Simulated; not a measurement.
**Lu2SiBr2: a trial structure relaxed**

Aim: relax a trial structure of Lu2SiBr2 and see where it ends.

Computed with an electronic-structure code (DFT PBE, scalar-relativistic, plane waves, PAW, unless a step's input says otherwise).

**1. Starting point**

Symmetry: Cmm2, No. 35, orthorhombic system. The conventional cell has a = 6.380 Å, b = 6.959 Å, c = 6.117 Å, α = 90.00°, β = 90.00°, γ = 90.00°. Lu (site symmetry 2) has 4 Br at 2.45 to 2.75 Å and 4 Lu at 3.19 to 3.48 Å and 2 Si at 3.49 Å in its first shell of neighbours. Around Si (site symmetry mm2) lie 4 Br at 3.39 to 3.66 Å and 4 Lu at 3.49 Å. Br (site symmetry mm2) has 1 Br at 2.09 Å and 4 Lu at 2.45 Å in its first shell of neighbours. Br (site symmetry mm2) is surrounded by 1 Br at 2.09 Å and 4 Lu at 2.75 Å.

Coordinates:

```cif
data_structure
_symmetry_space_group_name_H-M 'Cmm2'
_symmetry_Int_Tables_number 35
_cell_length_a 6.3800
_cell_length_b 6.9591
_cell_length_c 6.1173
_cell_angle_alpha 90.000
_cell_angle_beta 90.000
_cell_angle_gamma 90.000
_cell_volume 271.60
loop_
_atom_site_label
_atom_site_type_symbol
_atom_site_symmetry_multiplicity
_atom_site_Wyckoff_symbol
_atom_site_fract_x
_atom_site_fract_y
_atom_site_fract_z
_atom_site_occupancy
Lu1 Lu 4 c 0.25000 0.75000 0.05964 1
Si1 Si 2 a 0.00000 0.00000 0.47954 1
Br1 Br 2 b 0.50000 0.00000 0.94944 1
Br2 Br 2 b 0.50000 0.00000 0.29153 1
```

Recipe of the guess: random cell by space group and Wyckoff sites (Cmm2, No. 35). The dimensions are guesses.

**2. A first look at the guess**

Contents of input.yaml:

```yaml
crystal:
  lattice:
    - [3.19000785, -3.47952708, 0.0]
    - [3.19000785, 3.47952708, 0.0]
    - [0.0, 0.0, 6.11732504]
  atoms:
    - { symbol: Lu, position: [0.0, 0.5, 0.94036377] }
    - { symbol: Lu, position: [0.5, 0.0, 0.94036377] }
    - { symbol: Si, position: [0.0, 0.0, 0.52045591] }
    - { symbol: Br, position: [0.5, 0.5, 0.05056358] }
    - { symbol: Br, position: [0.5, 0.5, 0.70847305] }
basis:
  ecutwfc: 420
kpoints:
  mp_grid: { grid: [4, 4, 4] }
hamiltonian:
  xc: pbe
scf:
  occupations: { method: gaussian, width: 0.1 }
  lower_state_search: "off"
output:
  forces: true
  stress: true
  eigenvalues: true
```

Run with:

```sh
$ dft run input.yaml --threads 1 --pin off --max-ram 2560MiB --backend cpu --events-out ev --progress --plain --runs-dir out
```

The program printed, cut to the lines that bear on the results:

```text
Warning: RAYON_NUM_THREADS=1 ignored (pool sized by the plan → 1); use --threads N
[...]
Pseudopotentials: kind: paw
Pseudopotential: Lu, paw, valence charge 25, recommended cutoff 420 eV (normal), Lu.paw
Pseudopotential: Si, paw, valence charge 4, recommended cutoff 420 eV (normal), Si.paw
Pseudopotential: Br, paw, valence charge 7, recommended cutoff 420 eV (normal), Br.paw
Functional definition: PBE
[...]
Crystal: 5 atoms, lattice volume = 135.801 Å³
Basis set: ecut = 420 eV, 2641 PW (Γ), exchange–correlation on 64×64×90 points (8 copies of the dense FFT grid, shifted against one another)
Bands: 41, of which v1, the nominal top of the filled ones, is band 34 counted from 1 (33 counted from 0)
Symmetry: 4 space group operations
[...]
SCF converged after 11 iterations
Free energy (F): -35659.948721 eV
[...]
E sigma→0 (E₀):  -35659.933321 eV
Entropy (-TS):   -0.030800 eV (-6.160 meV/atom)
Fermi energy:    9.375595 eV
[...]
--- Forces (eV/Å), atoms counted from 1 ---
  atom   1  Lu     0.00000000    -0.00000000    -1.46559789
  atom   2  Lu     0.00000000     0.00000000    -1.46559789
  atom   3  Si     0.00000000     0.00000000     1.02804832
  atom   4  Br     0.00000000     0.00000000    17.49866911
  atom   5  Br     0.00000000     0.00000000   -15.59593767
[...]
--- Stress (GPa, compression-positive) ---
       15.990985       0.000000       0.000000
        0.000000      14.425093       0.000000
        0.000000       0.000000      30.435636
  P = ⅓ Tr σ = 20.2839 GPa (202.839 kbar)
--- Band table (eV; the first three rows and the last of 21) ---
[...]
```

Wall time 30 s (1 thread of Intel Xeon at 2.50GHz (Skylake/Cascade Lake), shared host); peak memory 0.41 GiB.

From the probe: pressure 20.3 GPa, largest force 17.50 eV/Å, gap on this mesh none (metal). A cheap, loose relaxation comes first.

(Continued in part 2 of 4.)
